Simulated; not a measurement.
# F2H6SW: reaction (ligand exchange)

How high is the barrier for the reaction (ligand exchange)? Relax the two ends, then run a nudged elastic band between them. Meant to form: W1–S8, H10–H2; to break: W1–H2, H10–S8. The start is a guess near the saddle point, from which both ends are pulled out.

Program: an electronic-structure code. Level of theory: RKS B3LYP/def2-SVP. These are calculated values, not measurements.

## (1) The system as given

Bond lengths: W1–H2 2.070 Å, W1–F3 1.850 Å, W1–H4 1.720 Å, W1–H5 1.720 Å, W1–F6 1.850 Å, W1–H7 1.720 Å, W1–S8 2.720 Å, S8–H9 1.400 Å. Angles (14 of 22 angles, heavy atoms first): F3–W1–F6 90.0°, F3–W1–S8 49.1°, F6–W1–S8 46.6°, H2–W1–F3 90.0°, H2–W1–F6 90.0°, H2–W1–S8 71.6°, F3–W1–H4 90.0°, F3–W1–H5 180.0°, F3–W1–H7 90.0°, H4–W1–F6 180.0°, H4–W1–S8 133.4°, H5–W1–F6 90.0°, H5–W1–S8 130.9°, F6–W1–H7 90.0°.

As a file:

```xyz
10

W     0.0000    0.0000    0.0000
H     0.0000    0.0000    2.0700
F     1.8500    0.0000    0.0000
H     0.0000    1.7200    0.0000
H    -1.7200    0.0000    0.0000
F     0.0000   -1.8500    0.0000
H     0.0000    0.0000   -1.7200
S     1.7816   -1.8678    0.8577
H     1.1545   -3.1180    0.9196
H     0.7079   -0.7421    2.0854
```

## (2) A restrained relaxation towards end A

Springs on the bonds that form and break draw the guess towards this end; the thresholds are loose.

The input, input.yaml:

```yaml
crystal:
  periodic: [false, false, false]
  atoms:
    - { symbol: W, position_ang: [0.0, 0.0, 0.0] }
    - { symbol: H, position_ang: [0.0, 0.0, 2.07] }
    - { symbol: F, position_ang: [1.85, 0.0, 0.0] }
    - { symbol: H, position_ang: [0.0, 1.72, 0.0] }
    - { symbol: H, position_ang: [-1.72, 0.0, 0.0] }
    - { symbol: F, position_ang: [0.0, -1.85, 0.0] }
    - { symbol: H, position_ang: [0.0, 0.0, -1.72] }
    - { symbol: S, position_ang: [1.7816, -1.8678, 0.8577] }
    - { symbol: H, position_ang: [1.1545, -3.118, 0.9196] }
    - { symbol: H, position_ang: [0.7079, -0.7421, 2.0854] }
basis:
  gaussian: { orbitals: def2-SVP }
hamiltonian:
  xc: b3lyp
relax:
  f_tol: 0.15
  max_steps: 25
  restrain:
    - { distance: [0, 7], at: 3.62, k: 30.0 }
    - { distance: [9, 1], at: 1.86, k: 30.0 }
    - { distance: [0, 1], at: 1.72, k: 30.0 }
    - { distance: [9, 7], at: 1.4, k: 30.0 }
```

Started as:

```console
dft run input.yaml --threads 2 --pin off --max-ram 3072MiB --backend cpu --events-out ev --progress --plain --runs-dir out
```

What it wrote (excerpt; [...] marks lines left out):

```text
Warning: RAYON_NUM_THREADS=2 ignored (pool sized by the plan → 2); use --threads N
[...]
Functional definition: B3LYP
[...]
1143 factors; integrals over basis functions are off by at most 4.0e-4 eV
[...]
mean field -18178.52757067 eV, -668.0485663734 hartree, gradient 2.3e-5 eV, S^2 0.000000; 2 other end points of the search recorded, 0 dependent functions left out
[...]
reference -18178.52788134 eV, -668.0485777906 hartree; 27, 27 occupied and 81, 81 virtual orbitals, 1143 factors
[...]
relax step   8: F+E_penalty+E_count = -18184.87162344 eV  Δ(F+E_penalty+E_count) = -9.583e-1 eV  max|allowed force component| = 1.931e0 eV/Å  E_restraint = 0.01836813 eV  max|allowed force component, restraints' pulls added| = 1.662e0 eV/Å  Δτ_max = 0.1941 Å  (41 SCF iters, accepted)
  distance W 0 - S 7 = 3.6051 Å
  distance H 9 - H 1 = 1.8891 Å
  distance W 0 - H 1 = 1.7256 Å
  distance H 9 - S 7 = 1.4113 Å
[...]
1145 factors; integrals over basis functions are off by at most 6.4e-4 eV
mean field -18185.65187125 eV, -668.3103795909 hartree, gradient 2.7e-5 eV, S^2 0.000000; 0 other end points of the search recorded, 0 dependent functions left out
[...]
reference -18185.65218180 eV, -668.3103910035 hartree; 27, 27 occupied and 81, 81 virtual orbitals, 1145 factors
```

## (3) The log goes on: pulled along the bonds that form and break, towards end A

Output, continued:

```text
relax step   9: F+E_penalty+E_count = -18185.65187125 eV  Δ(F+E_penalty+E_count) = -7.802e-1 eV  max|allowed force component| = 1.452e0 eV/Å  E_restraint = 0.02932327 eV  max|allowed force component, restraints' pulls added| = 1.808e0 eV/Å  Δτ_max = 0.1952 Å  (40 SCF iters, accepted)
  distance W 0 - S 7 = 3.5899 Å
  distance H 9 - H 1 = 1.8892 Å
  distance W 0 - H 1 = 1.7134 Å
  distance H 9 - S 7 = 1.4123 Å
these checks for a lower state are left out or cut short: starts, cluster_reference, orbital_swaps, neighbouring_geometries, increment
1145 factors; integrals over basis functions are off by at most 7.5e-4 eV
mean field -18186.19896852 eV, -668.3304850446 hartree, gradient 1.7e-5 eV, S^2 0.000000; 0 other end points of the search recorded, 0 dependent functions left out
the calculation of the forces begins
reference -18186.19927729 eV, -668.3304963917 hartree; 27, 27 occupied and 81, 81 virtual orbitals, 1145 factors
relax step  10: F+E_penalty+E_count = -18186.19896852 eV  Δ(F+E_penalty+E_count) = -5.471e-1 eV  max|allowed force component| = 1.774e0 eV/Å  E_restraint = 0.01551274 eV  max|allowed force component, restraints' pulls added| = 1.774e0 eV/Å  Δτ_max = 0.1904 Å  (39 SCF iters, accepted)
  distance W 0 - S 7 = 3.6029 Å
  distance H 9 - H 1 = 1.8853 Å
  distance W 0 - H 1 = 1.7132 Å
  distance H 9 - S 7 = 1.4073 Å
these checks for a lower state are left out or cut short: starts, cluster_reference, orbital_swaps, neighbouring_geometries, increment
1145 factors; integrals over basis functions are off by at most 9.8e-4 eV
mean field evaluation 128: about -18186.4489 eV, gradient 1.2e0 eV
mean field -18186.51262970 eV, -668.3420118805 hartree, gradient 1.6e-5 eV, S^2 0.000000; 0 other end points of the search recorded, 0 dependent functions left out
the calculation of the forces begins
reference -18186.51293632 eV, -668.3420231485 hartree; 27, 27 occupied and 81, 81 virtual orbitals, 1145 factors
relax step  11: F+E_penalty+E_count = -18186.51262970 eV  Δ(F+E_penalty+E_count) = -3.137e-1 eV  max|allowed force component| = 1.013e0 eV/Å  E_restraint = 0.00300640 eV  max|allowed force component, restraints' pulls added| = 9.934e-1 eV/Å  Δτ_max = 0.1947 Å  (39 SCF iters, accepted)
  distance W 0 - S 7 = 3.6202 Å
  distance H 9 - H 1 = 1.8736 Å
  distance W 0 - H 1 = 1.7165 Å
  distance H 9 - S 7 = 1.3984 Å
these checks for a lower state are left out or cut short: starts, cluster_reference, orbital_swaps, neighbouring_geometries, increment
1145 factors; integrals over basis functions are off by at most 8.3e-4 eV
mean field -18186.73349270 eV, -668.3501284461 hartree, gradient 1.6e-5 eV, S^2 0.000000; 0 other end points of the search recorded, 0 dependent functions left out
the calculation of the forces begins
reference -18186.73379909 eV, -668.3501397056 hartree; 27, 27 occupied and 81, 81 virtual orbitals, 1145 factors
relax step  12: F+E_penalty+E_count = -18186.73349270 eV  Δ(F+E_penalty+E_count) = -2.209e-1 eV  max|allowed force component| = 7.718e-1 eV/Å  E_restraint = 0.00296781 eV  max|allowed force component, restraints' pulls added| = 6.628e-1 eV/Å  Δτ_max = 0.1960 Å  (37 SCF iters, accepted)
  distance W 0 - S 7 = 3.6237 Å
  distance H 9 - H 1 = 1.8706 Å
  distance W 0 - H 1 = 1.7153 Å
  distance H 9 - S 7 = 1.3930 Å
these checks for a lower state are left out or cut short: starts, cluster_reference, orbital_swaps, neighbouring_geometries, increment
1145 factors; integrals over basis functions are off by at most 9.0e-4 eV
mean field -18186.80017902 eV, -668.3525791230 hartree, gradient 1.4e-5 eV, S^2 0.000000; 0 other end points of the search recorded, 0 dependent functions left out
the calculation of the forces begins
reference -18186.80048562 eV, -668.3525903904 hartree; 27, 27 occupied and 81, 81 virtual orbitals, 1145 factors
relax step  13: F+E_penalty+E_count = -18186.80017902 eV  Δ(F+E_penalty+E_count) = -6.669e-2 eV  max|allowed force component| = 6.108e-1 eV/Å  E_restraint = 0.00754938 eV  max|allowed force component, restraints' pulls added| = 2.361e-1 eV/Å  Δτ_max = 0.1984 Å  (38 SCF iters, accepted)
  distance W 0 - S 7 = 3.6153 Å
  distance H 9 - H 1 = 1.8704 Å
  distance W 0 - H 1 = 1.7126 Å
  distance H 9 - S 7 = 1.3822 Å
these checks for a lower state are left out or cut short: starts, cluster_reference, orbital_swaps, neighbouring_geometries, increment
1145 factors; integrals over basis functions are off by at most 7.4e-4 eV
mean field -18186.82634035 eV, -668.3535405343 hartree, gradient 8.8e-6 eV, S^2 0.000000; 0 other end points of the search recorded, 0 dependent functions left out
the calculation of the forces begins
reference -18186.82664752 eV, -668.3535518225 hartree; 27, 27 occupied and 81, 81 virtual orbitals, 1145 factors
relax step  14: F+E_penalty+E_count = -18186.82634035 eV  Δ(F+E_penalty+E_count) = -2.616e-2 eV  max|allowed force component| = 6.513e-1 eV/Å  E_restraint = 0.00460345 eV  max|allowed force component, restraints' pulls added| = 3.170e-1 eV/Å  Δτ_max = 0.0884 Å  (33 SCF iters, accepted)
  distance W 0 - S 7 = 3.6177 Å
  distance H 9 - H 1 = 1.8669 Å
  distance W 0 - H 1 = 1.7132 Å
  distance H 9 - S 7 = 1.3856 Å
these checks for a lower state are left out or cut short: starts, cluster_reference, orbital_swaps, neighbouring_geometries, increment
1145 factors; integrals over basis functions are off by at most 7.3e-4 eV
mean field evaluation 160: about -18186.8337 eV, gradient 2.2e-1 eV
mean field -18186.83390056 eV, -668.3538183668 hartree, gradient 1.5e-5 eV, S^2 0.000000; 0 other end points of the search recorded, 0 dependent functions left out
the calculation of the forces begins
reference -18186.83420894 eV, -668.3538296996 hartree; 27, 27 occupied and 81, 81 virtual orbitals, 1145 factors
relax step  15: F+E_penalty+E_count = -18186.83390056 eV  Δ(F+E_penalty+E_count) = -7.560e-3 eV  max|allowed force component| = 6.308e-1 eV/Å  E_restraint = 0.00642560 eV  max|allowed force component, restraints' pulls added| = 7.918e-2 eV/Å  Δτ_max = 0.1261 Å  (33 SCF iters, accepted)
  distance W 0 - S 7 = 3.6179 Å
  distance H 9 - H 1 = 1.8668 Å
  distance W 0 - H 1 = 1.7129 Å
  distance H 9 - S 7 = 1.3819 Å
1145 factors; integrals over basis functions are off by at most 7.3e-4 eV
mean field -18186.83390056 eV, -668.3538183668 hartree, gradient 1.5e-5 eV, S^2 0.000000; 1 other end points of the search recorded, 0 dependent functions left out
the calculation of the forces begins
reference -18186.83420894 eV, -668.3538296996 hartree; 27, 27 occupied and 81, 81 virtual orbitals, 1145 factors
Total energy: -18186.83420894 eV, -668.3538296996 hartree
Atom 0 at     0.191107     0.016263    -0.155498 Å, force     0.065309    -0.062620     0.199712 eV/Å
Atom 1 at    -0.170140    -0.305333     1.487669 Å, force    -0.115969     0.248401    -0.325338 eV/Å
Atom 2 at     1.872503     0.850908    -0.193868 Å, force    -0.004601    -0.061780     0.029076 eV/Å
Atom 3 at    -0.152025     1.536678    -0.765581 Å, force    -0.045468    -0.033895     0.000965 eV/Å
Atom 4 at    -1.176055     0.768697     0.479288 Å, force    -0.006048    -0.008595    -0.002222 eV/Å
Atom 5 at     0.129439    -1.664438    -1.000241 Å, force    -0.001282     0.016637    -0.015250 eV/Å
Atom 6 at    -1.085605     0.176973    -1.226846 Å, force    -0.008848     0.023462     0.031516 eV/Å
Atom 7 at     2.003609    -2.293928     1.958079 Å, force    -0.501731     0.339930     0.131737 eV/Å
Atom 8 at     1.335623    -3.285260     1.328090 Å, force    -0.012124    -0.036897    -0.041669 eV/Å
Atom 9 at     0.825544    -1.658460     2.301607 Å, force     0.630762    -0.424644    -0.008527 eV/Å
Dipole moment:    -0.148789    -0.221463     0.237802 e Å
```

Run time: 59 s. Hardware: 2 threads of Arm Neoverse V2, shared host; peak memory 0.25 GiB.

Relaxation path:

```tsv
step	energy from step 1 (eV)	largest force component (eV/Å)
1	0.0000	4.6139
2	-0.5139	2.9059
3	-1.1417	4.2632
4	-2.2517	4.5202
5	-3.3332	3.8012
6	-4.5106	1.6308
7	-5.3857	2.2173
8	-6.3441	1.9313
9	-7.1243	1.4520
10	-7.6714	1.7744
11	-7.9851	1.0131
12	-8.2059	0.7718
13	-8.2726	0.6108
14	-8.2988	0.6513
15	-8.3063	0.6308
```

Step 1 is the start. Energies and forces in the table leave out the springs, which the log lists apart; the run stops on the force with the springs' pull added.

After: Bond lengths: W1–H2 1.713 Å, W1–F3 1.878 Å, W1–H4 1.674 Å, W1–H5 1.685 Å, W1–F6 1.882 Å, W1–H7 1.674 Å, S8–H9 1.351 Å, S8–H10 1.382 Å. Angles (14 of 16 angles, heavy atoms first): F3–W1–F6 114.7°, H2–W1–F3 107.0°, H2–W1–F6 104.8°, F3–W1–H4 76.8°, F3–W1–H5 122.4°, F3–W1–H7 128.8°, H4–W1–F6 129.9°, H5–W1–F6 122.8°, F6–W1–H7 76.9°, H2–W1–H4 118.5°, H2–W1–H5 63.3°, H2–W1–H7 118.1°, H4–W1–H5 64.2°, H4–W1–H7 61.5°.

Pairs that crossed the distance rule for bonds on the way: came closer S8–H10; moved apart W1–S8.

## (4) End point A

It starts where the restrained run ended.

The input, input.yaml:

```yaml
crystal:
  periodic: [false, false, false]
  atoms:
    - { symbol: W, position_ang: [0.191107, 0.016263, -0.155498] }
    - { symbol: H, position_ang: [-0.17014, -0.305333, 1.487669] }
    - { symbol: F, position_ang: [1.872503, 0.850908, -0.193868] }
    - { symbol: H, position_ang: [-0.152025, 1.536678, -0.765581] }
    - { symbol: H, position_ang: [-1.176055, 0.768697, 0.479288] }
    - { symbol: F, position_ang: [0.129439, -1.664438, -1.000241] }
    - { symbol: H, position_ang: [-1.085605, 0.176973, -1.226846] }
    - { symbol: S, position_ang: [2.003609, -2.293928, 1.958079] }
    - { symbol: H, position_ang: [1.335623, -3.28526, 1.32809] }
    - { symbol: H, position_ang: [0.825544, -1.65846, 2.301607] }
basis:
  gaussian: { orbitals: def2-SVP }
hamiltonian:
  xc: b3lyp
relax:
  f_tol: 0.03
  max_steps: 50
```

Started as:

```console
dft run input.yaml --threads 2 --pin off --max-ram 3072MiB --backend cpu --events-out ev --progress --plain --runs-dir out
```

What it wrote (excerpt; [...] marks lines left out):

```text
Warning: RAYON_NUM_THREADS=2 ignored (pool sized by the plan → 2); use --threads N
[...]
Functional definition: B3LYP
[...]
1135 factors; integrals over basis functions are off by at most 3.7e-4 eV
[...]
mean field -18186.83390319 eV, -668.3538184636 hartree, gradient 4.8e-5 eV, S^2 0.000000; 0 other end points of the search recorded, 0 dependent functions left out
[...]
relax step  29: F+E_penalty+E_count = -18187.03506960 eV  Δ(F+E_penalty+E_count) = -1.391e-3 eV  max|allowed force component| = 3.819e-2 eV/Å  Δτ_max = 0.0730 Å  (32 SCF iters, accepted)
relax step  30: F+E_penalty+E_count = -18187.03605703 eV  Δ(F+E_penalty+E_count) = -9.874e-4 eV  max|allowed force component| = 1.155e-1 eV/Å  Δτ_max = 0.0936 Å  (32 SCF iters, accepted)
relax step  31: F+E_penalty+E_count = -18187.03682409 eV  Δ(F+E_penalty+E_count) = -7.671e-4 eV  max|allowed force component| = 1.521e-1 eV/Å  Δτ_max = 0.0300 Å  (33 SCF iters, accepted)
```

(Part 1 of 4 ends here.)
